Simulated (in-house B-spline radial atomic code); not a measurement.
# Cn⁶⁺: excited configurations

Aim: the energies of several excited configurations of Cn⁶⁺ above a reference configuration, each from its own self-consistent run.

Program: in-house B-spline radial atomic code version 1. Level of theory: scalar-relativistic (spin-free one-electron X2C) r2SCAN0, spin-polarised, spherical density, exact exchange averaged over the configuration, Fermi nucleus, basis-set limit. These are calculated values, not measurements, unless marked.

### Step 1. The system

| Quantity | Value |
| --- | --- |
| element | copernicium (Z = 112) |
| charge | +6 |
| electrons | 106 |
| configuration | [Rn] 5f14 6d5 7s1 |
| Hamiltonian | scalar-relativistic (X2C) |
| nucleus | Fermi, rms radius 6.072 fm |

Outer shells as boxes (Hund's rule):

[Rn] 5f14 6d5 7s1
```
[Rn] core
5f [↑↓][↑↓][↑↓][↑↓][↑↓][↑↓][↑↓]
6d [↑ ][↑ ][↑ ][↑ ][↑ ]
7s [↑ ]
```

Where spins are not typed, each open shell is filled with up spins first.

The configuration is taken from the isoelectronic series, and need not be the lowest at this charge.

Settings, as recorded:

```ini
Z = 112
electrons = 106.0
configuration = [Rn] 5f14 6d5 7s1
hamiltonian = x2c
method = r2scan0
spin_polarised = True
nucleus = fermi
rms_radius = 6.071585889341805
mass_number = 285
atomic_mass = 285.177227
speed_of_light = 137.035999084
exact_exchange = averaged over the configuration
```

This reference run was done before. Its total energy is -47013.382806 hartree, and its levels are (the highest eight at most):

```
orbital  occupation  energy (eV)  <r> (bohr)
  6s up           1      -223.89      0.9327
6s down           1      -220.92      0.9230
  5f up           7      -159.76      0.7085
5f down           7      -158.62      0.7030
  6p up           3      -149.54       1.136
6p down           3      -143.74       1.116
  6d up           5      -86.397       1.463
  7s up           1      -77.062       1.909
```

### Step 2. [Rn] 5f14 6d5 7d1

Settings: those of step 1 with these lines changed.

```diff
@@ -2,3 +2,3 @@
 electrons = 106.0
-configuration = [Rn] 5f14 6d5 7s1
+configuration = [Rn] 5f14 6d5 7d1
 hamiltonian = x2c
```

The run is started by

```bash
> python run_scf.py task.json out
```

The settings of every run stand in task.json; they run in order.

Results of the run (chosen fields of its result record, rounded):

```text
{
  "status": "converged",
  "scf [iteration, energy, orbital gradient]": [
    [1, -47011.9387074, 0.31],
    [2, -47011.976592, 0.00271],
    [3, -47011.976614, 0.0014],
    [4, -47011.97662, 0.000723],
    [5, -47011.9766223, 4.44e-05],
    [6, -47011.9766223, 6.75e-06],
    [7, -47011.9766223, 9.64e-07]
  ],
  "energy [hartree]": {"total": -47011.9766223, "kinetic": 67080.9452267, "nuclear": -129934.93001, "coulomb": 16554.2581822, "exact_exchange": -175.032013368, "xc": -537.218007575},
  "orbitals [hartree, bohr; first row names the columns]": [
    ["name", "occ", "eps", "<r>"],
    ["1s up", 1.0, -7035.1288, 0.0087521],
    ["1s down", 1.0, -7035.13, 0.0087521],
    ["2s up", 1.0, -1436.1948, 0.03991],
    ["2s down", 1.0, -1436.1782, 0.039909],
    ["2p up", 3.0, -1099.1846, 0.040308],
    ["2p down", 3.0, -1099.1681, 0.040307],
    ["3s up", 1.0, -388.65404, 0.10662],
    ["3s down", 1.0, -388.65057, 0.10662],
    ["3p up", 3.0, -298.2029, 0.1153],
    ["3p down", 3.0, -298.19883, 0.1153],
    ["3d up", 5.0, -235.6217, 0.10817],
    ["3d down", 5.0, -235.61, 0.10817],
    ["4s up", 1.0, -113.87856, 0.22916],
    ["4s down", 1.0, -113.86586, 0.22918],
    ["4p up", 3.0, -84.344119, 0.25481],
    ["4p down", 3.0, -84.334693, 0.25482],
    ["4d up", 5.0, -60.75666, 0.26592],
    ["4d down", 5.0, -60.742403, 0.26593],
    ["5s up", 1.0, -31.963408, 0.45559],
    ["5s down", 1.0, -31.926826, 0.45572],
    ["5p up", 3.0, -22.119023, 0.52128],
    ["5p down", 3.0, -22.087322, 0.52163],
    ["4f up", 7.0, -40.039891, 0.25297],
    ["4f down", 7.0, -40.028856, 0.25295],
    ["5d up", 5.0, -13.579712, 0.59283],
    ["5d down", 5.0, -13.550357, 0.59294],
    ["6s up", 1.0, -8.3750202, 0.93313],
    ["6s down", 1.0, -8.2698419, 0.92254],
    ["6p up", 3.0, -5.6420166, 1.1305],
    ["6p down", 3.0, -5.4291253, 1.1147],
    ["5f up", 7.0, -6.0243972, 0.70819],
    ["5f down", 7.0, -5.9842378, 0.70258],
    ["6d up", 5.0, -3.2957329, 1.4446],
    ["7d up", 1.0, -1.4841389, 3.0836]
  ],
  "sum_r [bohr^k]": {"-1": 1262.642, "1": 49.25624, "2": 49.53421},
  "energy_minus_base [hartree]": 1.40618367
}
```

Run time: 0.72 s. Hardware: 1 thread, shared host.

energy_minus_base is the energy less that of the reference run. Meta-GGA runs start from a PBE run whose iterations are not counted.

### Step 3. Run with [Rn] 5f14 6d4 6f1 7s1

Settings: those of step 2 with these lines changed.

```diff
@@ -2,3 +2,3 @@
 electrons = 106.0
-configuration = [Rn] 5f14 6d5 7d1
+configuration = [Rn] 5f14 6d4 6f1 7s1
 hamiltonian = x2c
```

From the record:

```text
{
  "status": "converged",
  "scf [iteration, energy, orbital gradient]": [
    [1, -47011.7150729, 0.31],
    [2, -47011.7511243, 0.00274],
    [3, -47011.7511374, 0.00133],
    [4, -47011.7511404, 0.00067],
    [5, -47011.7511415, 3.38e-05],
    [6, -47011.7511415, 3.69e-06],
    [7, -47011.7511415, 5.08e-07]
  ],
  "energy [hartree]": {"total": -47011.7511415, "kinetic": 67082.9708229, "nuclear": -129935.110749, "coulomb": 16552.4312059, "exact_exchange": -174.903394096, "xc": -537.139027668},
  "orbitals [hartree, bohr; first row names the columns]": [
    ["name", "occ", "eps", "<r>"],
    ["1s up", 1.0, -7035.1506, 0.0087521],
    ["1s down", 1.0, -7035.1473, 0.0087521],
    ["2s up", 1.0, -1436.2236, 0.039909],
    ["2s down", 1.0, -1436.2086, 0.039909],
    ["2p up", 3.0, -1099.2128, 0.040307],
    ["2p down", 3.0, -1099.1994, 0.040307],
    ["3s up", 1.0, -388.67828, 0.10662],
    ["3s down", 1.0, -388.67231, 0.10662],
    ["3p up", 3.0, -298.2259, 0.1153],
    ["3p down", 3.0, -298.22025, 0.1153],
    ["3d up", 5.0, -235.64435, 0.10817],
    ["3d down", 5.0, -235.63316, 0.10817],
    ["4s up", 1.0, -113.89907, 0.22916],
    ["4s down", 1.0, -113.88566, 0.22918],
    ["4p up", 3.0, -84.363823, 0.25481],
    ["4p down", 3.0, -84.354134, 0.25481],
    ["4d up", 5.0, -60.775442, 0.26592],
    ["4d down", 5.0, -60.762001, 0.26592],
    ["5s up", 1.0, -31.980147, 0.45558],
    ["5s down", 1.0, -31.944739, 0.4557],
    ["5p up", 3.0, -22.134921, 0.52138],
    ["5p down", 3.0, -22.104453, 0.5216],
    ["4f up", 7.0, -40.059042, 0.25296],
    ["4f down", 7.0, -40.047657, 0.25294],
    ["5d up", 5.0, -13.596376, 0.59298],
    ["5d down", 5.0, -13.567089, 0.59292],
    ["6s up", 1.0, -8.3787728, 0.93003],
    ["6s down", 1.0, -8.2862638, 0.92174],
    ["6p up", 3.0, -5.6209882, 1.1305],
    ["6p down", 3.0, -5.4368797, 1.1112],
    ["5f up", 7.0, -6.0386986, 0.70687],
    ["5f down", 7.0, -6.0001006, 0.7022],
    ["6d up", 4.0, -3.2846574, 1.4504],
    ["6f up", 1.0, -1.6098966, 2.2251],
    ["7s up", 1.0, -2.9074009, 1.8962]
  ],
  "sum_r [bohr^k]": {"-1": 1262.654, "1": 48.84644, "2": 46.28566},
  "energy_minus_base [hartree]": 1.6316645
}
```

It took 0.8 s on 1 thread, shared host.

Radial density 4πr²n(r) and radial functions P(r) = rR(r):

```
r (bohr)      4πr²n    6d up    6f up
 0.00138      144.3   0.0001   0.0000
 0.00218      181.2   0.0003   0.0000
 0.00343      204.0   0.0009   0.0000
 0.00540      197.4   0.0029   0.0000
 0.00851      163.7   0.0086   0.0001
  0.0134      150.2   0.0244   0.0005
  0.0211      203.1   0.0639   0.0024
  0.0333      233.1   0.1435   0.0101
  0.0524      182.6   0.2428   0.0360
  0.0826      229.7   0.2257   0.1023
   0.130      174.6  -0.0806   0.1989
   0.205      181.3  -0.3500   0.1933
   0.323      95.82   0.1065  -0.0749
   0.509      75.67   0.5012  -0.3424
   0.802      39.14  -0.2990  -0.1065
    1.26      14.59  -0.9803   0.4662
    1.99      3.319  -0.5989   0.7599
    3.14     0.3256  -0.1029   0.4559
    4.94   0.006904  -0.0031   0.0817
    7.79  5.008e-06   0.0000   0.0022
```

Clear maxima of the radial density (full grid of the record): 0.0043, 0.033, 0.083, 0.20 bohr.

### Step 4. Configuration [Xe] 4f14 5d9 5f14 6s2 6p6 6d5 7s1 7d1

Settings: those of step 3 with these lines changed.

```diff
@@ -2,3 +2,3 @@
 electrons = 106.0
-configuration = [Rn] 5f14 6d4 6f1 7s1
+configuration = [Xe] 4f14 5d9 5f14 6s2 6p6 6d5 7s1 7d1
 hamiltonian = x2c
```

From the record:

```text
{
  "status": "converged",
  "scf [iteration, energy, orbital gradient]": [
    [1, -47001.2499173, 0.31],
    [2, -47001.2857874, 0.0031],
    [3, -47001.2858431, 0.0013],
    [4, -47001.2858474, 0.0007],
    [5, -47001.2858491, 3.9e-05],
    [6, -47001.2858491, 6.17e-06],
    [7, -47001.2858491, 2.03e-06],
    [8, -47001.2858491, 9.94e-07]
  ],
  "energy [hartree]": {"total": -47001.2858491, "kinetic": 67073.5253036, "nuclear": -129860.695024, "coulomb": 16496.5801169, "exact_exchange": -174.423941808, "xc": -536.272303633},
  "orbitals [hartree, bohr; first row names the columns]": [
    ["name", "occ", "eps", "<r>"],
    ["1s up", 1.0, -7035.8279, 0.0087521],
    ["1s down", 1.0, -7035.8241, 0.0087521],
    ["2s up", 1.0, -1436.9172, 0.039909],
    ["2s down", 1.0, -1436.8758, 0.039909],
    ["2p up", 3.0, -1099.9065, 0.040307],
    ["2p down", 3.0, -1099.8666, 0.040306],
    ["3s up", 1.0, -389.32335, 0.10662],
    ["3s down", 1.0, -389.30987, 0.10662],
    ["3p up", 3.0, -298.8685, 0.1153],
    ["3p down", 3.0, -298.85449, 0.11529],
    ["3d up", 5.0, -236.29567, 0.10816],
    ["3d down", 5.0, -236.26451, 0.10816],
    ["4s up", 1.0, -114.52062, 0.22913],
    ["4s down", 1.0, -114.4836, 0.22917],
    ["4p up", 3.0, -84.977342, 0.25477],
    ["4p down", 3.0, -84.9505, 0.25478],
    ["4d up", 5.0, -61.389112, 0.26585],
    ["4d down", 5.0, -61.351423, 0.26593],
    ["5s up", 1.0, -32.560228, 0.455],
    ["5s down", 1.0, -32.440921, 0.45488],
    ["5p up", 3.0, -22.68472, 0.51998],
    ["5p down", 3.0, -22.550346, 0.52022],
    ["4f up", 7.0, -40.672163, 0.25287],
    ["4f down", 7.0, -40.641539, 0.25282],
    ["5d up", 5.0, -14.106335, 0.58964],
    ["5d down", 4.0, -14.000725, 0.59005],
    ["5f up", 7.0, -6.4874787, 0.69657],
    ["5f down", 7.0, -6.3771235, 0.69347],
    ["6s up", 1.0, -8.7186932, 0.92174],
    ["6s down", 1.0, -8.573572, 0.91373],
    ["6p up", 3.0, -5.9004143, 1.1142],
    ["6p down", 3.0, -5.6610966, 1.0976],
    ["6d up", 5.0, -3.472609, 1.413],
    ["7s up", 1.0, -3.021851, 1.8624],
    ["7d up", 1.0, -1.5178792, 3.0047]
  ],
  "sum_r [bohr^k]": {"-1": 1261.993, "1": 49.98335, "2": 51.35789},
  "energy_minus_base [hartree]": 12.0969569
}
```

It took 0.84 s on 1 thread, shared host.

### Step 5. Run with [Rn] 5f13 6d5 7s1 8p1

Settings: those of step 4 with these lines changed.

```diff
@@ -2,3 +2,3 @@
 electrons = 106.0
-configuration = [Xe] 4f14 5d9 5f14 6s2 6p6 6d5 7s1 7d1
+configuration = [Rn] 5f13 6d5 7s1 8p1
 hamiltonian = x2c
```

From the record:

```text
{
  "status": "converged",
  "scf [iteration, energy, orbital gradient]": [
    [1, -47008.5413732, 0.31],
    [2, -47008.5775444, 0.0028],
    [3, -47008.5775725, 0.0013],
    [4, -47008.5775765, 0.000659],
    [5, -47008.5775781, 3.29e-05],
    [6, -47008.5775781, 4.78e-06],
    [7, -47008.5775781, 1.67e-06],
    [8, -47008.5775781, 5.53e-07]
  ],
  "energy [hartree]": {"total": -47008.5775781, "kinetic": 67081.8946346, "nuclear": -129877.759899, "coulomb": 16498.4819313, "exact_exchange": -174.658093719, "xc": -536.536151269},
  "orbitals [hartree, bohr; first row names the columns]": [
    ["name", "occ", "eps", "<r>"],
    ["1s up", 1.0, -7035.6722, 0.0087521],
    ["1s down", 1.0, -7035.6681, 0.0087521],
    ["2s up", 1.0, -1436.7747, 0.03991],
    ["2s down", 1.0, -1436.7546, 0.03991],
    ["2p up", 3.0, -1099.7647, 0.040308],
    ["2p down", 3.0, -1099.7457, 0.040308],
    ["3s up", 1.0, -389.27204, 0.10662],
    ["3s down", 1.0, -389.24999, 0.10662],
    ["3p up", 3.0, -298.82088, 0.1153],
    ["3p down", 3.0, -298.79662, 0.1153],
    ["3d up", 5.0, -236.23917, 0.10817],
    ["3d down", 5.0, -236.20903, 0.10817],
    ["4s up", 1.0, -114.48056, 0.22914],
    ["4s down", 1.0, -114.45535, 0.22917],
    ["4p up", 3.0, -84.939317, 0.25479],
    ["4p down", 3.0, -84.921594, 0.25479],
    ["4d up", 5.0, -61.350882, 0.26588],
    ["4d down", 5.0, -61.326771, 0.26588],
    ["5s up", 1.0, -32.546527, 0.45524],
    ["5s down", 1.0, -32.461927, 0.45519],
    ["5p up", 3.0, -22.683388, 0.52049],
    ["5p down", 3.0, -22.592808, 0.52058],
    ["4f up", 7.0, -40.64193, 0.25289],
    ["4f down", 7.0, -40.611818, 0.25294],
    ["5d up", 5.0, -14.118874, 0.59065],
    ["5d down", 5.0, -14.019591, 0.59068],
    ["6s up", 1.0, -8.7778139, 0.92282],
    ["6s down", 1.0, -8.6277583, 0.91486],
    ["6p up", 3.0, -5.9655285, 1.1158],
    ["6p down", 3.0, -5.7228428, 1.0989],
    ["5f up", 7.0, -6.5181476, 0.69893],
    ["5f down", 6.0, -6.4255232, 0.69462],
    ["6d up", 5.0, -3.5405233, 1.4125],
    ["7s up", 1.0, -3.0882229, 1.8455],
    ["8p up", 1.0, -1.249769, 4.0256]
  ],
  "sum_r [bohr^k]": {"-1": 1262.144, "1": 50.92866, "2": 59.06207},
  "energy_minus_base [hartree]": 4.8052279
}
```

Run time: 0.88 s. Hardware: 1 thread, shared host.

### Step 6. Run with [Rn] 5f13 6d5 7s1 7f1

Settings: those of step 5 with these lines changed.

```diff
@@ -2,3 +2,3 @@
 electrons = 106.0
-configuration = [Rn] 5f13 6d5 7s1 8p1
+configuration = [Rn] 5f13 6d5 7s1 7f1
 hamiltonian = x2c
```

From the record:

```text
{
  "status": "converged",
  "scf [iteration, energy, orbital gradient]": [
    [1, -47008.2987742, 0.31],
    [2, -47008.3350867, 0.0028],
    [3, -47008.3351128, 0.0013],
    [4, -47008.3351163, 0.00066],
    [5, -47008.3351175, 3.27e-05],
    [6, -47008.3351175, 4.52e-06],
    [7, -47008.3351175, 1.6e-06],
    [8, -47008.3351175, 5.43e-07]
  ],
  "energy [hartree]": {"total": -47008.3351176, "kinetic": 67081.4601808, "nuclear": -129876.399583, "coulomb": 16497.7937091, "exact_exchange": -174.658912591, "xc": -536.530511625},
  "orbitals [hartree, bohr; first row names the columns]": [
    ["name", "occ", "eps", "<r>"],
    ["1s up", 1.0, -7035.6834, 0.0087521],
    ["1s down", 1.0, -7035.6798, 0.0087521],
    ["2s up", 1.0, -1436.7832, 0.03991],
    ["2s down", 1.0, -1436.7633, 0.03991],
    ["2p up", 3.0, -1099.7729, 0.040308],
    ["2p down", 3.0, -1099.7544, 0.040308],
    ["3s up", 1.0, -389.27829, 0.10662],
    ["3s down", 1.0, -389.25606, 0.10662],
    ["3p up", 3.0, -298.82711, 0.1153],
    ["3p down", 3.0, -298.80263, 0.1153],
    ["3d up", 5.0, -236.24542, 0.10817],
    ["3d down", 5.0, -236.21502, 0.10817],
    ["4s up", 1.0, -114.48639, 0.22914],
    ["4s down", 1.0, -114.46154, 0.22917],
    ["4p up", 3.0, -84.945168, 0.25479],
    ["4p down", 3.0, -84.927853, 0.25479],
    ["4d up", 5.0, -61.356868, 0.26588],
    ["4d down", 5.0, -61.333001, 0.26588],
    ["5s up", 1.0, -32.55249, 0.45525],
    ["5s down", 1.0, -32.468143, 0.45519],
    ["5p up", 3.0, -22.689724, 0.52049],
    ["5p down", 3.0, -22.599163, 0.52059],
    ["4f up", 7.0, -40.647981, 0.25289],
    ["4f down", 7.0, -40.61777, 0.25295],
    ["5d up", 5.0, -14.125401, 0.59063],
    ["5d down", 5.0, -14.026136, 0.59069],
    ["6s up", 1.0, -8.7824517, 0.92301],
    ["6s down", 1.0, -8.6344029, 0.91478],
    ["6p up", 3.0, -5.9717123, 1.1161],
    ["6p down", 3.0, -5.7287313, 1.0988],
    ["5f up", 7.0, -6.5246397, 0.6989],
    ["5f down", 6.0, -6.4321022, 0.69461],
    ["6d up", 5.0, -3.5481328, 1.4122],
    ["7s up", 1.0, -3.0917951, 1.8471],
    ["7f up", 1.0, -1.0054657, 4.2093]
  ],
  "sum_r [bohr^k]": {"-1": 1262.132, "1": 51.11281, "2": 60.96455},
  "energy_minus_base [hartree]": 5.04768844
}
```

Run time: 0.83 s. Hardware: 1 thread, shared host.

### Step 7. Configuration [Rn] 5f14 6d4 7s2

Settings: those of step 6 with these lines changed.

```diff
@@ -2,3 +2,3 @@
 electrons = 106.0
-configuration = [Rn] 5f13 6d5 7s1 7f1
+configuration = [Rn] 5f14 6d4 7s2
 hamiltonian = x2c
```

From the record:

```text
{
  "status": "converged",
  "scf [iteration, energy, orbital gradient]": [
    [1, -47012.841408, 0.31],
    [2, -47012.8774715, 0.00273],
    [3, -47012.8774931, 0.00132],
    [4, -47012.8774985, 0.000696],
    [5, -47012.8775009, 0.00011],
    [6, -47012.8775009, 1.98e-05],
    [7, -47012.8775009, 1.78e-06],
    [8, -47012.8775009, 3.27e-07]
  ],
  "energy [hartree]": {"total": -47012.8775009, "kinetic": 67086.0694726, "nuclear": -129944.738779, "coulomb": 16557.8546869, "exact_exchange": -174.938858323, "xc": -537.124022631},
  "orbitals [hartree, bohr; first row names the columns]": [
    ["name", "occ", "eps", "<r>"],
    ["1s up", 1.0, -7035.0796, 0.0087521],
    ["1s down", 1.0, -7035.0801, 0.0087521],
    ["2s up", 1.0, -1436.1647, 0.03991],
    ["2s down", 1.0, -1436.1517, 0.039909],
    ["2p up", 3.0, -1099.1547, 0.040308],
    ["2p down", 3.0, -1099.142, 0.040307],
    ["3s up", 1.0, -388.62552, 0.10662],
    ["3s down", 1.0, -388.62264, 0.10662],
    ["3p up", 3.0, -298.17327, 0.1153],
    ["3p down", 3.0, -298.17004, 0.1153],
    ["3d up", 5.0, -235.59189, 0.10817],
    ["3d down", 5.0, -235.58286, 0.10817],
    ["4s up", 1.0, -113.84689, 0.22916],
    ["4s down", 1.0, -113.83686, 0.22917],
    ["4p up", 3.0, -84.31172, 0.25481],
    ["4p down", 3.0, -84.304312, 0.25482],
    ["4d up", 5.0, -60.723281, 0.26592],
    ["4d down", 5.0, -60.712195, 0.26592],
    ["5s up", 1.0, -31.926602, 0.45557],
    ["5s down", 1.0, -31.897931, 0.45567],
    ["5p up", 3.0, -22.080912, 0.52138],
    ["5p down", 3.0, -22.056063, 0.52164],
    ["4f up", 7.0, -40.00685, 0.25296],
    ["4f down", 7.0, -39.998245, 0.25294],
    ["5d up", 5.0, -13.542265, 0.59303],
    ["5d down", 5.0, -13.519175, 0.59297],
    ["6s up", 1.0, -8.3289666, 0.93008],
    ["6s down", 1.0, -8.2431562, 0.92127],
    ["6p up", 3.0, -5.5703668, 1.1298],
    ["6p down", 3.0, -5.3987255, 1.1176],
    ["5f up", 7.0, -5.9849864, 0.70702],
    ["5f down", 7.0, -5.9539549, 0.70275],
    ["6d up", 4.0, -3.2274226, 1.4487],
    ["7s up", 1.0, -2.8521508, 1.8994],
    ["7s down", 1.0, -2.7444025, 1.95]
  ],
  "sum_r [bohr^k]": {"-1": 1262.748, "1": 48.59034, "2": 44.96322},
  "energy_minus_base [hartree]": 0.505305063
}
```

Run time: 0.83 s. Hardware: 1 thread, shared host.

### Step 8. The excitation energies

| net move | configuration | 2|M_S|+1 | energy above the reference (eV) | largest <r> (bohr) |
| --- | --- | --- | --- | --- |
| 6d → 7s | [Rn] 5f14 6d4 7s2 | 5 | 13.750 | 1.95 |
| 7s → 7d | [Rn] 5f14 6d5 7d1 | 7 | 38.264 | 3.08 |
| 6d → 6f | [Rn] 5f14 6d4 6f1 7s1 | 7 | 44.400 | 2.23 |
| 5f → 8p | [Rn] 5f13 6d5 7s1 8p1 | 9 | 130.76 | 4.03 |
| 5f → 7f | [Rn] 5f13 6d5 7s1 7f1 | 9 | 137.35 | 4.21 |
| 5d → 7d | [Xe] 4f14 5d9 5f14 6s2 6p6 6d5 7s1 7d1 | 9 | 329.17 | 3.00 |

What this shows: The lowest of them is 6d → 7s at 13.750 eV and the highest 5d → 7d at 329.17 eV. 3 of them lie more than 60 % above minus the reference's highest level (77.062 eV), in the range where a state can decay by emitting an electron. The reference has 2|M_S|+1 = 7; 4 of the configurations differ from it in spin. These are spherical averages at the typed spins, not spectroscopic levels.
